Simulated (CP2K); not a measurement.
**GeH4O4 (SMILES [OH][Ge]([OH])([OH])[OH]): GFN2-xTB**

What is the vertical ionisation energy of GeH4O4 at GFN2-xTB? 

The results are computed with CP2K 2026.2.

2 further runs of the same task are left out: 1 that didn't finish, 1 set aside as unsound or not needed.

### Step 1. The structure to begin with

GeH4O4 has 9 atoms, charge 0, and is taken as a singlet. SMILES: `[OH][Ge]([OH])([OH])[OH]`. The shape comes from GFN2-xTB, which is rough for such elements, and wasn't checked as a minimum. This is one conformer, not always the lowest.

Bond lengths: O1–Ge2 1.722 Å, Ge2–O3 1.723 Å, Ge2–O4 1.721 Å, Ge2–O5 1.721 Å, O1–H6 0.955 Å, O3–H7 0.956 Å, O4–H8 0.955 Å, O5–H9 0.955 Å. Angles: O1–Ge2–O3 113.9°, O1–Ge2–O4 107.3°, O1–Ge2–O5 107.2°, O3–Ge2–O4 107.3°, O3–Ge2–O5 107.3°, O4–Ge2–O5 114.0°, Ge2–O1–H6 115.7°, Ge2–O3–H7 115.5°, Ge2–O4–H8 115.9°, Ge2–O5–H9 115.8°.

### Step 2. The energy at GFN2-xTB

File molecule.xyz:

```xyz
9

O     -0.094580     1.479050    -0.878670
Ge    -0.002940     0.001690     0.000640
O      1.471330    -0.858100    -0.233390
O     -1.279800    -1.007020    -0.560640
O     -0.104590     0.396130     1.672570
H     -0.275990     1.394670    -1.812250
H      2.216780    -0.542050     0.273960
H     -1.192500    -1.937750    -0.364690
H     -0.737720     1.073380     1.902460
```

File gas.inp:

```
&FORCE_EVAL
    METHOD QS
    &DFT
        ! Quickstep
        &QS
            METHOD XTB
            EPS_DEFAULT 1.0E-10
            &XTB
                GFN_TYPE TBLITE
                &TBLITE
                    METHOD GFN2
                &END TBLITE
                CHECK_ATOMIC_CHARGES F
            &END XTB
        &END QS
        &POISSON
            PERIODIC NONE
            POISSON_SOLVER ANALYTIC
        &END POISSON
        &SCF
            SCF_GUESS ATOMIC
            EPS_SCF 1.0E-06
            MAX_SCF 150
            ADDED_MOS 2
            &DIAGONALIZATION
                ALGORITHM STANDARD
            &END DIAGONALIZATION
            &MIXING
                METHOD DIRECT_P_MIXING
                ALPHA 0.4
            &END MIXING
        &END SCF
        &PRINT
            &MOMENTS
                PERIODIC F
                REFERENCE COM
                MAX_MOMENT 1
            &END MOMENTS
            &MO ON
                ENERGIES T
                OCCUPATION_NUMBERS T
                NDIGITS 6
                &EACH
                    QS_SCF 0
                &END EACH
                ADD_LAST NUMERIC
            &END MO
            &HIRSHFELD OFF
            &END HIRSHFELD
        &END PRINT
    &END DFT
    ! structure
    &SUBSYS
        ! vacuum box
        &CELL
            ABC 19.5 19.4 19.7
            PERIODIC NONE
        &END CELL
        &TOPOLOGY
            COORD_FILE_NAME molecule.xyz
            COORD_FILE_FORMAT XYZ
            &CENTER_COORDINATES
            &END CENTER_COORDINATES
        &END TOPOLOGY
    &END SUBSYS
&END FORCE_EVAL

&GLOBAL
    PROJECT_NAME gas
    RUN_TYPE ENERGY
    PRINT_LEVEL MEDIUM
&END GLOBAL
```

Launch:

```sh
$ OMP_NUM_THREADS=1 cp2k.psmp gas.inp > gas.out
```

Standard output:

```text
CP2K| version string:                                       CP2K version 2026.2
 CP2K| Input file name                                                   gas.inp

 GLOBAL| Basis set file name                                           BASIS_SET
 GLOBAL| Potential file name                                           POTENTIAL
 GLOBAL| Coordinate file name                                       molecule.xyz
 GLOBAL| Method name                                                        CP2K
 GLOBAL| Project name                                                        gas
 GLOBAL| Run type                                                         ENERGY
 GLOBAL| FFT library                                                       FFTW3
 GLOBAL| Diagonalization library                                       ScaLAPACK
 GLOBAL| Global print level                                               MEDIUM
 GLOBAL| Total number of message passing processes                             1
 GLOBAL| Number of threads for this process                                    1
 GLOBAL| CPU model name                                 Intel(R) Xeon(R) 6975P-C

 CELL| Volume [angstrom^3]:                                          7452.510000
 CELL| Vector a [angstrom]:      19.500     0.000     0.000   |a| =    19.500000
 CELL| Vector b [angstrom]:       0.000    19.400     0.000   |b| =    19.400000
 CELL| Vector c [angstrom]:       0.000     0.000    19.700   |c| =    19.700000
 CELL| Angle (b,c), alpha [degree]:                                    90.000000
 CELL| Angle (a,c), beta  [degree]:                                    90.000000
 CELL| Angle (a,b), gamma [degree]:                                    90.000000
 CELL| Numerically orthorhombic:                                             YES
 CELL| Periodicity                                                          NONE

 GENERATE|  Preliminary Number of Bonds generated:                             0
 GENERATE|  Achieved consistency in connectivity generation.

                  #####   #####        #     #   #     #       #
                 #     # #     #      #    ##### #     #   # #####  ####
                 #     # #           #       #   ###   #       #   #    #
                 #     #  #####     #        #   #  #  #   #   #   ######
                 #   # #       #   #         #   #   # #   #   #   #
                 #    #  #     #  #          #   #  #  # # #   #    #   #
                  #### #  #####  #           #   ###   ##  #   #     ###

                                   GFN2-xTB
                                 Version 0.0

 xTB| Parameter file                                             xTB1_parameters
 xTB| Basis expansion STO-NG                                                   6
 xTB| Basis expansion STO-NG for Hydrogen                                      4
 xTB| Repulsive pair potential accuracy                               0.1000E-09
 xTB| Repulsive enhancement factor                                      0.000000
 xTB| Halogen interaction potential                                            T
 xTB| Halogen interaction potential cutoff radius                         20.000
 xTB| Nonbonded interactions                                                   F
 xTB| vdW potential type:                                              DFTD3(BJ)
 xTB| D3 Dispersion: Parameter                                         dftd3.dat
 xTB| Huckel constants ks kp kd                        1.850     2.250     2.000
 xTB| Huckel constants ksp k2sh                                  2.080     2.850
 xTB| Mataga-Nishimoto exponent                                            2.000
 xTB| Repulsion potential exponent                                         1.500
 xTB| Coordination number scaling kcn(s) kcn(p) kc     0.006    -0.003    -0.005
 xTB| Electronegativity scaling                                           -0.007
 xTB| Halogen potential scaling kxr kx2                          1.300     0.440
 xTB| SCC mixer:                                                       AUTO
 xTB| tblite accuracy:                                                 1.000E+00
 xTB| tblite SCC mixer damping:                                            0.400
 xTB| tblite SCC mixer iterations:                                           250
 xTB| tblite SCC mixer memory:                                               250
 xTB| tblite SCC mixer solver:                                         GVD
 xTB| tblite SCC mixer omega0:                                         1.000E-02
 xTB| tblite SCC mixer min weight:                                     1.000E+00
 xTB| tblite SCC mixer max weight:                                     1.000E+05
 xTB| tblite SCC mixer weight factor:                                  1.000E-02

 ATOMIC KIND INFORMATION

  1. Atomic kind: O                                     Number of atoms:       4

     Orbital Basis Set                                                 O _STO-4G

       Number of orbital shell sets:                                           2
       Number of orbital shells:                                               2
       Number of primitive Cartesian functions:                                8
       Number of Cartesian basis functions:                                    4
       Number of spherical basis functions:                                    4
       Norm type:                                                              3

     AE Potential information for                                         Oxygen
       Gaussian exponent of the core charge distribution:               3.753049
       Electronic configuration (s p d ...):                       2   4   0   0

  2. Atomic kind: Ge                                    Number of atoms:       1

     Orbital Basis Set                                                 Ge_STO-4G

       Number of orbital shell sets:                                           3
       Number of orbital shells:                                               3
       Number of primitive Cartesian functions:                               11
       Number of Cartesian basis functions:                                   10
       Number of spherical basis functions:                                    9
       Norm type:                                                              3

     AE Potential information for                                      Germanium
       Gaussian exponent of the core charge distribution:               1.343725
       Electronic configuration (s p d ...):                       2   2   0   0

  3. Atomic kind: H                                     Number of atoms:       4

     Orbital Basis Set                                                 H _STO-3G

       Number of orbital shell sets:                                           1
       Number of orbital shells:                                               1
       Number of primitive Cartesian functions:                                3
       Number of Cartesian basis functions:                                    1
       Number of spherical basis functions:                                    1
       Norm type:                                                              3

     AE Potential information for                                       Hydrogen
       Gaussian exponent of the core charge distribution:              12.500000
       Electronic configuration (s p d ...):                       1   0   0   0

 MOLECULE KIND INFORMATION

 All atoms are their own molecule, skipping detailed information

 TOTAL NUMBERS AND MAXIMUM NUMBERS

  Total number of            - Atomic kinds:                                   3
                             - Atoms:                                          9
                             - Shell sets:                                    15
                             - Shells:                                        15
                             - Primitive Cartesian functions:                 55
                             - Cartesian basis functions:                     30
                             - Spherical basis functions:                     29

  Maximum angular momentum of the orbital basis functions:                     2

 MODULE QUICKSTEP: ATOMIC COORDINATES IN ANGSTROM

   Atom Kind Element         X             Y             Z       Z(eff)     Mass
      1    1 O     8      9.186930     11.408400      8.926225   6.0000  15.9994
      2    2 Ge   32      9.278570      9.931040      9.805535   4.0000  72.6400
      3    1 O     8     10.752840      9.071250      9.571505   6.0000  15.9994
[... 5 lines of this table left out ...]
      9    3 H     1      8.543790     11.002730     11.707355   1.0000   1.0079

 SCF PARAMETERS         Density guess:                                    ATOMIC
                        --------------------------------------------------------
                        max_scf:                                             150
                        max_scf_history:                                       0
                        max_diis:                                              4
                        --------------------------------------------------------
                        eps_scf:                                        1.00E-06
                        eps_scf_history:                                0.00E+00
                        eps_diis:                                       1.00E-01
                        eps_eigval:                                     1.00E-05
                        --------------------------------------------------------
                        level_shift [a.u.]:                             0.000000
                        added MOs                                        13    0
                        --------------------------------------------------------
                        Mixing method:                           DIRECT_P_MIXING
                        --------------------------------------------------------
                        Smear method:                                FERMI_DIRAC
                        Electronic temperature [K]:                        300.0
                        Electronic temperature [a.u.]:                  9.50E-04
                        Accuracy threshold:                             1.00E-06
                        --------------------------------------------------------
                        No outer SCF

 PW_GRID| Information for grid number                                          1
 PW_GRID| Cutoff [a.u.]                                                      1.0
 PW_GRID| spherical cutoff:                                                   NO
 PW_GRID|   Bounds   1             -9       8                Points:          18
 PW_GRID|   Bounds   2             -9       8                Points:          18
 PW_GRID|   Bounds   3             -9       8                Points:          18
 PW_GRID| Volume element (a.u.^3)   8.623         Volume (a.u.^3)     50292.0310
 PW_GRID| Grid span                                                    FULLSPACE

 POISSON| Solver                                                        ANALYTIC
 POISSON| Periodicity                                                       NONE

 Extrapolation method: initial_guess

 Number of electrons:                                                         32
 Number of occupied orbitals:                                                 16
 Number of molecular orbitals:                                                29

 Number of orbital functions:                                                 29
 Number of independent orbital functions:                                     29

 SCF WAVEFUNCTION OPTIMIZATION

  Step     Update method      Time    Convergence         Total energy    Change
  ------------------------------------------------------------------------------
     1 TBLite/Diag 0.40E+00    0.0     1.66182334       -10.0620806912 -1.01E+01
     2 TBLite/Diag 0.40E+00    0.0     2.24007918       -15.3910671905 -5.33E+00
     3 TBLite/Diag 0.40E+00    0.0     0.41117355       -19.5123080514 -4.12E+00
     4 TBLite/Diag 0.40E+00    0.0     0.53159304       -20.3011681251 -7.89E-01
     5 TBLite/Diag 0.40E+00    0.0     0.04236557       -20.2770912462  2.41E-02
     6 TBLite/Diag 0.40E+00    0.0     0.20340656       -20.3310603735 -5.40E-02
     7 TBLite/Diag 0.40E+00    0.0     0.00786836       -20.3303496973  7.11E-04
     8 TBLite/Diag 0.40E+00    0.0     0.03249513       -20.3318282467 -1.48E-03
     9 TBLite/Diag 0.40E+00    0.0     0.00484686       -20.3318901076 -6.19E-05
    10 TBLite/Diag 0.40E+00    0.0     0.00198039       -20.3318918392 -1.73E-06
    11 TBLite/Diag 0.40E+00    0.0     0.00031138       -20.3318923709 -5.32E-07
    12 TBLite/Diag 0.40E+00    0.0     0.00036102       -20.3318925072 -1.36E-07
    13 TBLite/Diag 0.40E+00    0.0     0.00004812       -20.3318925158 -8.63E-09
    14 TBLite/Diag 0.40E+00    0.0     0.00002193       -20.3318925168 -1.03E-09
    15 TBLite/Diag 0.40E+00    0.0     0.00000173       -20.3318925168 -5.38E-12
    16 TBLite/Diag 0.40E+00    0.0     0.00000010       -20.3318925168  1.42E-14

  *** SCF run converged in    16 steps ***

  Core Hamiltonian energy:                                    -20.48989388102074
  Repulsive potential energy:                                   0.09143220981458
  Electrostatic energy:                                         0.07103399681389
  Self-consistent dispersion energy:                           -0.00447003715925
  Non-self consistent dispersion energy:                        0.00000519472654
  Correction for halogen bonding:                               0.00000000000000
  Electronic entropic energy:                                  -0.00000000000000
  Fermi energy:                                                -0.19295751566347

  Total energy:                                               -20.33189251682499
  Total energy (extrapolated to T->0):                        -20.33189251682499

 MULLIKEN POPULATION ANALYSIS

  # Atom   Element   Kind        Atomic population                    Net charge
       1     O          1                 6.451382                     -0.451382
       3     O          1                 6.452397                     -0.452397
       4     O          1                 6.451478                     -0.451478
[... 5 lines of this table left out ...]
       9     H          3                 0.666946                      0.333054
 # Total charge                          32.000000                     -0.000000

 TB_DIPOLE| Dipole type                                             non-periodic
 TB_DIPOLE| Ref. Point [Bohr]      17.53514409      18.76740446      18.52915586
 TB_DIPOLE| Moment [a.u.]           0.00773059      -0.01259773       0.00192467
 TB_DIPOLE| Moment [Debye]          0.01964919      -0.03202022       0.00489201
 TB_DIPOLE| Derivative [a.u.]       0.00000000       0.00000000       0.00000000

 MO| EIGENVALUES AND OCCUPATION NUMBERS
 MO|
 MO|  Index      Eigenvalue [a.u.]        Eigenvalue [eV]             Occupation
 MO|      1              -0.725812             -19.750355               2.000000
 MO|      2              -0.687690             -18.712986               2.000000
 MO|      3              -0.687394             -18.704941               2.000000
[... 25 lines of this table left out ...]
 MO|     29               0.906715              24.672966               0.000000
 MO| Sum:                                                              32.000000
 MO| E(Fermi):           -0.192958 a.u.         -5.250641 eV
 MO| Band gap:            0.303766 a.u.          8.265887 eV

 ENERGY| Total FORCE_EVAL ( QS ) energy [hartree]            -20.331892516824993

 MEMORY| Estimated peak process memory [MiB]                                 189

 -------------------------------------------------------------------------------
 ----                             MULTIGRID INFO                            ----
 -------------------------------------------------------------------------------
 total grid count     :           506              cutoff [a.u.]            1.00

 -------------------------------------------------------------------------------
 -                                                                             -
 -                                T I M I N G                                  -
 -                                                                             -
 -------------------------------------------------------------------------------
 SUBROUTINE                       CALLS  ASD         SELF TIME        TOTAL TIME
                                MAXIMUM       AVERAGE  MAXIMUM  AVERAGE  MAXIMUM
 CP2K                                 1  1.0    0.003    0.003    0.036    0.036
 qs_energies                          1  2.0    0.000    0.000    0.027    0.027
 scf_env_do_scf                       1  3.0    0.000    0.000    0.024    0.024
 scf_env_do_scf_inner_loop           16  4.0    0.002    0.002    0.024    0.024
 qs_scf_new_mos                      16  5.0    0.000    0.000    0.017    0.017
 calculate_dm_sparse                 17  6.0    0.000    0.000    0.008    0.008
 cp_dbcsr_plus_fm_fm_t               17  7.0    0.000    0.000    0.008    0.008
 dbcsr_multiply_generic              17  8.0    0.000    0.000    0.006    0.006
 copy_dbcsr_to_fm                    33  6.4    0.000    0.000    0.004    0.004
 eigensolver                         17  6.0    0.000    0.000    0.004    0.004
 dbcsr_complete_redistribute         67  8.2    0.002    0.002    0.004    0.004
 qs_init_subsys                       1  2.0    0.001    0.001    0.004    0.004
 make_m2s                            34  9.0    0.000    0.000    0.003    0.003
 qs_ks_update_qs_env                 16  5.0    0.000    0.000    0.003    0.003
 rebuild_ks_matrix                   16  6.0    0.000    0.000    0.003    0.003
 -------------------------------------------------------------------------------

 -------------------------------------------------------------------------------
```

Wall time 0.99 s (1 thread of Intel Xeon 6975P-C (Granite Rapids), shared host); peak memory 0.19 GiB.

(Continued in part 2 of 2.)
